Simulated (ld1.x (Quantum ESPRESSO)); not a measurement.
# Pseudopotential generation for Cs: TM, PBE, part 2 of 2

Task: generate the file, and judge it by its errors in other configurations, its logarithmic derivatives, its ghosts and its cutoff.

ld1.x (Quantum ESPRESSO) 7.5; PBE, scalar-relativistic. Step numbers count through all parts.

**3. Transferability test**

The input, Cs.test.in:

```
 &input
   title='Cs', zed=55., rel=1, dft='PBE', iswitch=2,
   config='[Xe] 5d0 6s1 6p0'
 /
 &test
   file_pseudo='Cs.UPF', nconf=8,
   configts(1)='5s2 5p6 5d0 6s1 6p0',
   configts(2)='5s2 5p6 5d0 6s0 6p0',
   configts(3)='5s2 5p6 5d0 6s0.5 6p0',
   configts(4)='5s2 5p6 5d0 6s0 6p1',
   configts(5)='5s2 5p5 5d0 6s1 6p0',
   configts(6)='5s2 5p6 5d0.5 6s0.5 6p0',
   configts(7)='5s1 5p6 5d0 6s1 6p0',
   configts(8)='5s2 5p6 5d1 6s0 6p0'
 /
```

Run with:

```
ld1.x < Cs.test.in > Cs.test.out
```

Cs.test.out, the pseudopotential blocks:

```text
     ---------------------- Testing the pseudopotential ----------------------

     Cs
     scalar relativistic calculation

     atomic number is 55.00   valence charge is  9.00
     dft =PBE   lsd =0 sic =0 latt =0  beta=0.20 tr2=1.0E-14
     mesh =1251 r(mesh) = 101.25750 xmin = -7.00 dx = 0.01250

     n l     nl             e AE (Ry)        e PS (Ry)    De AE-PS (Ry)
     1 0     5S   1( 2.00)       -1.96474       -1.96474        0.00000
     2 1     5P   1( 6.00)       -0.99354       -0.99354        0.00000
     3 2     5D   1( 0.00)       -0.02820       -0.02820       -0.00000
     2 0     6S   1( 1.00)       -0.15333       -0.16123        0.00790  !
     3 1     6P   1( 0.00)       -0.05427       -0.05496        0.00069

     eps = 8.5E-15  iter = 15

     Etot =  -15573.867606 Ry,   -7786.933803 Ha, -211893.263388 eV
     Etotps =   -41.178554 Ry,     -20.589277 Ha,    -560.262773 eV

     Ekin =       9.656961 Ry,       4.828480 Ha,     131.389646 eV
     Encl =     -82.741602 Ry,     -41.370801 Ha,   -1125.756843 eV
     Ehrt =      32.665276 Ry,      16.332638 Ha,     444.433725 eV
     Ecxc =      -6.583799 Ry,      -3.291900 Ha,     -89.577153 eV
     (Ecc =      -0.189953 Ry,      -0.094977 Ha,      -2.584446 eV)
     Epseu=       5.824610 Ry,       2.912305 Ha,      79.247852 eV

     ---------------------- End of pseudopotential test ----------------------

     ---------------------- Testing the pseudopotential ----------------------

     Cs
     scalar relativistic calculation

     atomic number is 55.00   valence charge is  9.00
     dft =PBE   lsd =0 sic =0 latt =0  beta=0.20 tr2=1.0E-14
     mesh =1251 r(mesh) = 101.25750 xmin = -7.00 dx = 0.01250

     n l     nl             e AE (Ry)        e PS (Ry)    De AE-PS (Ry)
     1 0     5S   1( 2.00)       -2.34740       -2.36542        0.01802  !
     2 1     5P   1( 6.00)       -1.37222       -1.38927        0.01704  !
     3 2     5D   1( 0.00)       -0.32319       -0.34675        0.02356  !
     2 0     6S   1( 0.00)       -0.41445       -0.46090        0.04645  !
     3 1     6P   1( 0.00)       -0.25144       -0.30432        0.05288  !

     eps = 3.8E-15  iter =  9

     Etot =  -15573.583621 Ry,   -7786.791811 Ha, -211889.399574 eV
     Etotps =   -40.872395 Ry,     -20.436198 Ha,    -556.097268 eV
     dEtot_ae =       0.283985 Ry
     dEtot_ps =       0.306159 Ry,   Delta E=      -0.022174 Ry

     Ekin =       9.526150 Ry,       4.763075 Ha,     129.609867 eV
     Encl =     -79.096940 Ry,     -39.548470 Ha,   -1076.168698 eV
     Ehrt =      29.303040 Ry,      14.651520 Ha,     398.688169 eV
     Ecxc =      -6.327466 Ry,      -3.163733 Ha,     -86.089558 eV
     (Ecc =      -0.189953 Ry,      -0.094977 Ha,      -2.584446 eV)
     Epseu=       5.722821 Ry,       2.861411 Ha,      77.862952 eV

     ---------------------- End of pseudopotential test ----------------------

     ---------------------- Testing the pseudopotential ----------------------

     Cs
     scalar relativistic calculation

     atomic number is 55.00   valence charge is  9.00
     dft =PBE   lsd =0 sic =0 latt =0  beta=0.20 tr2=1.0E-14
     mesh =1251 r(mesh) = 101.25750 xmin = -7.00 dx = 0.01250

     n l     nl             e AE (Ry)        e PS (Ry)    De AE-PS (Ry)
     1 0     5S   1( 2.00)       -2.14318       -2.15235        0.00917  !
     2 1     5P   1( 6.00)       -1.17062       -1.17931        0.00869  !
     3 2     5D   1( 0.00)       -0.16437       -0.17441        0.01004  !
     2 0     6S   1( 0.50)       -0.28179       -0.30375        0.02196  !
     3 1     6P   1( 0.00)       -0.15685       -0.17198        0.01513  !

     eps = 5.0E-15  iter = 16

     Etot =  -15573.759516 Ry,   -7786.879758 Ha, -211891.792741 eV
     Etotps =   -41.062979 Ry,     -20.531489 Ha,    -558.690291 eV
     dEtot_ae =       0.108090 Ry
     dEtot_ps =       0.115575 Ry,   Delta E=      -0.007485 Ry

     Ekin =       9.606690 Ry,       4.803345 Ha,     130.705673 eV
     Encl =     -81.044729 Ry,     -40.522364 Ha,   -1102.669710 eV
     Ehrt =      31.048241 Ry,      15.524121 Ha,     422.432845 eV
     Ecxc =      -6.460951 Ry,      -3.230476 Ha,     -87.905722 eV
     (Ecc =      -0.189953 Ry,      -0.094977 Ha,      -2.584446 eV)
     Epseu=       5.787770 Ry,       2.893885 Ha,      78.746623 eV

     ---------------------- End of pseudopotential test ----------------------

     ---------------------- Testing the pseudopotential ----------------------

     Cs
     scalar relativistic calculation

     atomic number is 55.00   valence charge is  9.00
     dft =PBE   lsd =0 sic =0 latt =0  beta=0.20 tr2=1.0E-14
     mesh =1251 r(mesh) = 101.25750 xmin = -7.00 dx = 0.01250

     n l     nl             e AE (Ry)        e PS (Ry)    De AE-PS (Ry)
     1 0     5S   1( 2.00)       -2.05745       -2.06277        0.00532  !
     2 1     5P   1( 6.00)       -1.08389       -1.08835        0.00447
     3 2     5D   1( 0.00)       -0.08136       -0.08176        0.00040
     2 0     6S   1( 0.00)       -0.19841       -0.20912        0.01071  !
     3 1     6P   1( 1.00)       -0.09521       -0.09227       -0.00294

     eps = 8.6E-15  iter = 20

     Etot =  -15573.766826 Ry,   -7786.883413 Ha, -211891.892202 eV
     Etotps =   -41.067000 Ry,     -20.533500 Ha,    -558.745003 eV
     dEtot_ae =       0.100780 Ry
     dEtot_ps =       0.111554 Ry,   Delta E=      -0.010774 Ry

     Ekin =       9.684516 Ry,       4.842258 Ha,     131.764553 eV
     Encl =     -81.814214 Ry,     -40.907107 Ha,   -1113.139085 eV
     Ehrt =      31.841346 Ry,      15.920673 Ha,     433.223580 eV
     Ecxc =      -6.513553 Ry,      -3.256777 Ha,     -88.621406 eV
     (Ecc =      -0.189953 Ry,      -0.094977 Ha,      -2.584446 eV)
     Epseu=       5.734905 Ry,       2.867452 Ha,      78.027356 eV

     ---------------------- End of pseudopotential test ----------------------

     ---------------------- Testing the pseudopotential ----------------------

     Cs
     scalar relativistic calculation

     atomic number is 55.00   valence charge is  9.00
     dft =PBE   lsd =0 sic =0 latt =0  beta=0.20 tr2=1.0E-14
     mesh =1251 r(mesh) = 101.25750 xmin = -7.00 dx = 0.01250

     n l     nl             e AE (Ry)        e PS (Ry)    De AE-PS (Ry)
     1 0     5S   1( 2.00)       -2.66063       -2.64911       -0.01152  !
     2 1     5P   1( 5.00)       -1.64993       -1.64173       -0.00820  !
     3 2     5D   1( 0.00)       -0.49502       -0.49220       -0.00282
     2 0     6S   1( 1.00)       -0.54009       -0.56654        0.02645  !
     3 1     6P   1( 0.00)       -0.35818       -0.36743        0.00925  !

     eps = 5.8E-16  iter = 14

     Etot =  -15572.554573 Ry,   -7786.277286 Ha, -211875.398656 eV
     Etotps =   -39.868274 Ry,     -19.934137 Ha,    -542.435498 eV
     dEtot_ae =       1.313034 Ry
     dEtot_ps =       1.310281 Ry,   Delta E=       0.002753 Ry

     Ekin =       9.148267 Ry,       4.574134 Ha,     124.468517 eV
     Encl =     -76.153604 Ry,     -38.076802 Ha,   -1036.122571 eV
     Ehrt =      27.143771 Ry,      13.571886 Ha,     369.309819 eV
     Ecxc =      -5.913315 Ry,      -2.956657 Ha,     -80.454748 eV
     (Ecc =      -0.189953 Ry,      -0.094977 Ha,      -2.584446 eV)
     Epseu=       5.906607 Ry,       2.953304 Ha,      80.363485 eV

     ---------------------- End of pseudopotential test ----------------------

     ---------------------- Testing the pseudopotential ----------------------

     Cs
     scalar relativistic calculation

     atomic number is 55.00   valence charge is  9.00
     dft =PBE   lsd =0 sic =0 latt =0  beta=0.20 tr2=1.0E-14
     mesh =1251 r(mesh) = 101.25750 xmin = -7.00 dx = 0.01250

     n l     nl             e AE (Ry)        e PS (Ry)    De AE-PS (Ry)
     1 0     5S   1( 2.00)       -1.96788       -1.97135        0.00347
     2 1     5P   1( 6.00)       -0.99774       -1.00034        0.00260
     3 2     5D   1( 0.50)       -0.03437       -0.03523        0.00087
     2 0     6S   1( 0.50)       -0.15736       -0.16734        0.00997  !
     3 1     6P   1( 0.00)       -0.06101       -0.06216        0.00115

     eps = 7.7E-15  iter = 18

     Etot =  -15573.805662 Ry,   -7786.902831 Ha, -211892.420588 eV
     Etotps =   -41.112297 Ry,     -20.556149 Ha,    -559.361300 eV
     dEtot_ae =       0.061945 Ry
     dEtot_ps =       0.066257 Ry,   Delta E=      -0.004312 Ry

     Ekin =       9.749671 Ry,       4.874836 Ha,     132.651037 eV
     Encl =     -82.646850 Ry,     -41.323425 Ha,   -1124.467682 eV
     Ehrt =      32.609310 Ry,      16.304655 Ha,     443.672263 eV
     Ecxc =      -6.585840 Ry,      -3.292920 Ha,     -89.604916 eV
     (Ecc =      -0.189953 Ry,      -0.094977 Ha,      -2.584446 eV)
     Epseu=       5.761412 Ry,       2.880706 Ha,      78.387998 eV

     ---------------------- End of pseudopotential test ----------------------

     ---------------------- Testing the pseudopotential ----------------------

     Cs
     scalar relativistic calculation

     atomic number is 55.00   valence charge is  9.00
     dft =PBE   lsd =0 sic =0 latt =0  beta=0.20 tr2=1.0E-14
     mesh =1251 r(mesh) = 101.25750 xmin = -7.00 dx = 0.01250

     n l     nl             e AE (Ry)        e PS (Ry)    De AE-PS (Ry)
     1 0     5S   1( 1.00)       -2.71067       -2.69619       -0.01448  !
     2 1     5P   1( 6.00)       -1.69013       -1.67785       -0.01228  !
     3 2     5D   1( 0.00)       -0.51152       -0.50438       -0.00714  !
     2 0     6S   1( 1.00)       -0.54515       -0.57427        0.02912  !
     3 1     6P   1( 0.00)       -0.36024       -0.36930        0.00906  !

     eps = 8.0E-15  iter = 22

     Etot =  -15571.538964 Ry,   -7785.769482 Ha, -211861.580603 eV
     Etotps =   -38.855345 Ry,     -19.427672 Ha,    -528.653895 eV
     dEtot_ae =       2.328642 Ry
     dEtot_ps =       2.323210 Ry,   Delta E=       0.005432 Ry

     Ekin =       9.964525 Ry,       4.982263 Ha,     135.574275 eV
     Encl =     -75.340474 Ry,     -37.670237 Ha,   -1025.059363 eV
     Ehrt =      26.851926 Ry,      13.425963 Ha,     365.339067 eV
     Ecxc =      -5.859447 Ry,      -2.929723 Ha,     -79.721838 eV
     (Ecc =      -0.189953 Ry,      -0.094977 Ha,      -2.584446 eV)
     Epseu=       5.528124 Ry,       2.764062 Ha,      75.213963 eV

     ---------------------- End of pseudopotential test ----------------------

     ---------------------- Testing the pseudopotential ----------------------

     Cs
     scalar relativistic calculation

     atomic number is 55.00   valence charge is  9.00
     dft =PBE   lsd =0 sic =0 latt =0  beta=0.20 tr2=1.0E-14
     mesh =1251 r(mesh) = 101.25750 xmin = -7.00 dx = 0.01250

     n l     nl             e AE (Ry)        e PS (Ry)    De AE-PS (Ry)
     1 0     5S   1( 2.00)       -1.97519       -1.97802        0.00283
     2 1     5P   1( 6.00)       -1.00592       -1.00718        0.00126
     3 2     5D   1( 1.00)       -0.04236       -0.04174       -0.00062
     2 0     6S   1( 0.00)       -0.16297       -0.17306        0.01009  !
     3 1     6P   1( 0.00)       -0.06929       -0.06876       -0.00053

     eps = 5.6E-15  iter = 18

     Etot =  -15573.744747 Ry,   -7786.872374 Ha, -211891.591804 eV
     Etotps =   -41.046435 Ry,     -20.523218 Ha,    -558.465199 eV
     dEtot_ae =       0.122859 Ry
     dEtot_ps =       0.132119 Ry,   Delta E=      -0.009260 Ry

     Ekin =       9.842480 Ry,       4.921240 Ha,     133.913761 eV
     Encl =     -82.550859 Ry,     -41.275430 Ha,   -1123.161657 eV
     Ehrt =      32.553993 Ry,      16.276996 Ha,     442.919636 eV
     Ecxc =      -6.589673 Ry,      -3.294836 Ha,     -89.657062 eV
     (Ecc =      -0.189953 Ry,      -0.094977 Ha,      -2.584446 eV)
     Epseu=       5.697624 Ry,       2.848812 Ha,      77.520122 eV

     ---------------------- End of pseudopotential test ----------------------
```

Energies count from the reference configuration 5s2 5p6 5d0 6s1 6p0; the error is all-electron less pseudo.

| valence configuration | charge | ΔE all-electron (eV) | error AE − PS (meV) |
| --- | --- | --- | --- |
| 5s2 5p6 5d0 6s0 6p0 | +1 | 3.864 | -302 |
| 5s2 5p6 5d0 6s0.5 6p0 | +0.5 | 1.471 | -102 |
| 5s2 5p6 5d0 6s0 6p1 | 0 | 1.371 | -147 |
| 5s2 5p5 5d0 6s1 6p0 | +1 | 17.865 | +37 |
| 5s2 5p6 5d0.5 6s0.5 6p0 | 0 | 0.843 | -59 |
| 5s1 5p6 5d0 6s1 6p0 | +1 | 31.683 | +74 |
| 5s2 5p6 5d1 6s0 6p0 | 0 | 1.672 | -126 |

**4. Does it scatter like the atom?**

Taken from the files of the generation run. The phase is arctan(r·u′/u) with u = r·R, unwrapped, with energies in Ry. A pole is an energy at which the radial function vanishes at the test radius. The pseudo phase is shifted by a multiple of π to meet the all-electron one at the reference energy. Levels narrower than the energy grid can be missing from the poles. The last column is the largest difference on the grid between −1 and +1 Ry.

```tsv
channel	radius (bohr)	reference (Ry)	poles AE	poles PS	window around the reference with phases within 0.05 rad (Ry)	largest difference near zero (rad)
s	4.05	-1.96	-1.95, 1.19	-1.95, 0.88, 2.62	below -0.3	0.233
p	4.05	-0.99	-0.93, 1.92	-0.93, 1.71, 4.65	below 0.2	0.157
d	4.05	-0.03	0.46, 3.31	0.46, 3.13	below 1.4	0.003
```

Phases (rad) along the scan:

```csv
E (Ry),s AE,s PS,d AE,d PS
-4.00,1.439,1.439,1.447,1.447
-3.52,1.429,1.429,1.438,1.438
-3.04,1.415,1.415,1.428,1.428
-2.56,1.395,1.395,1.415,1.415
-2.08,1.321,1.321,1.397,1.397
-1.60,-1.773,-1.774,1.371,1.371
-1.12,-1.839,-1.840,1.329,1.329
-0.64,-1.970,-1.976,1.235,1.235
-0.16,-2.548,-2.666,0.714,0.714
0.32,-4.285,-4.396,-1.462,-1.463
0.80,-4.617,-4.686,-1.723,-1.726
1.28,-4.729,-4.844,-2.007,-2.030
1.76,-4.810,-5.865,-3.696,-3.849
2.24,-4.915,-7.740,-4.481,-4.512
2.72,-5.212,-7.875,-4.629,-4.649
3.20,-7.019,-7.971,-4.700,-4.721
3.68,-7.617,-8.164,-4.753,-4.785
4.16,-7.743,-9.812,-4.811,-4.881
4.64,-7.802,-10.755,-4.907,-5.259
```

**5. Cutoff and ghost test in a Bessel basis**

A separate test, outside the generator: the pseudo-atom's Hamiltonian at the reference potential is diagonalised in spherical Bessel functions j_l(qr) that vanish at 20 bohr, with q² up to the cutoff.

All-electron valence levels (Ry): 5s -1.9647, 6s -0.1533, 5p -0.9935, 6p -0.0543, 5d -0.0282. The lowest levels of each channel (Ry) by cutoff; the last column sums, over occupied levels, occupation times the distance from the level at 400 Ry. A positive value at high cutoff is not a bound level.

```csv
cutoff (Ry),s #1,s #2,p #1,p #2,d #1,f #1,Σ f·Δε (mRy)
8,-1.9430,-0.1599,-0.9925,-0.0541,-0.0273,0.0751,51.2
10,-1.9558,-0.1601,-0.9932,-0.0543,-0.0277,0.0751,20.8
12,-1.9613,-0.1601,-0.9933,-0.0544,-0.0277,0.0751,9.6
15,-1.9623,-0.1601,-0.9935,-0.0544,-0.0277,0.0751,6.3
18,-1.9626,-0.1605,-0.9935,-0.0544,-0.0277,0.0751,5.1
21,-1.9634,-0.1608,-0.9935,-0.0544,-0.0277,0.0751,3.0
25,-1.9642,-0.1611,-0.9935,-0.0544,-0.0277,0.0751,1.2
30,-1.9646,-0.1612,-0.9935,-0.0544,-0.0277,0.0751,0.2
35,-1.9647,-0.1612,-0.9935,-0.0544,-0.0277,0.0751,0.2
40,-1.9647,-0.1612,-0.9935,-0.0544,-0.0277,0.0751,0.1
400,-1.9647,-0.1612,-0.9935,-0.0544,-0.0277,0.0751,0.0
```

The sum stays within 10 mRy from 12 Ry and within 1 mRy from 30 Ry. The sum leaves out empty levels, which can need more. Ghost test: no level below the all-electron spectrum of its channel (s, p, d, f tested).

**6. What came out**

The summary covers parts 1 to 2.

| quantity | value |
| --- | --- |
| cutoffs for 10 and 1 mRy, occupied levels | 12 Ry and 30 Ry |
| bound ghosts | none found |
| largest miss of a reference level | 107 meV (6s) |
| largest test error (AE − PS) | -302 meV, for 5s2 5p6 5d0 6s0 6p0 |
| largest phase difference near zero energy, channels read | 0.233 rad |

In words: Already in the reference configuration the 6s level is off by 107 meV; it has no partial wave or projector of its own. The worst unpolarised test, 5s2 5p6 5d0 6s0 6p0, is off by 302 meV on 3.9 eV; by total energies transferability rates as poor. The potential is soft on the atom at that tolerance: the looser tolerance needs 12 Ry. The slowest occupied level is 5s: taken alone it needs 25 Ry to come within 1 mRy, against 18 Ry for 6s. No bound ghost shows below the valence levels. Of the channels read, s scatters worst near zero energy, by up to 0.23 rad. These are tests on the free atom; a crystal test is still owed.

Timing: the calculation behind this took 1.5 s (wall time) on one thread (processor not recorded).
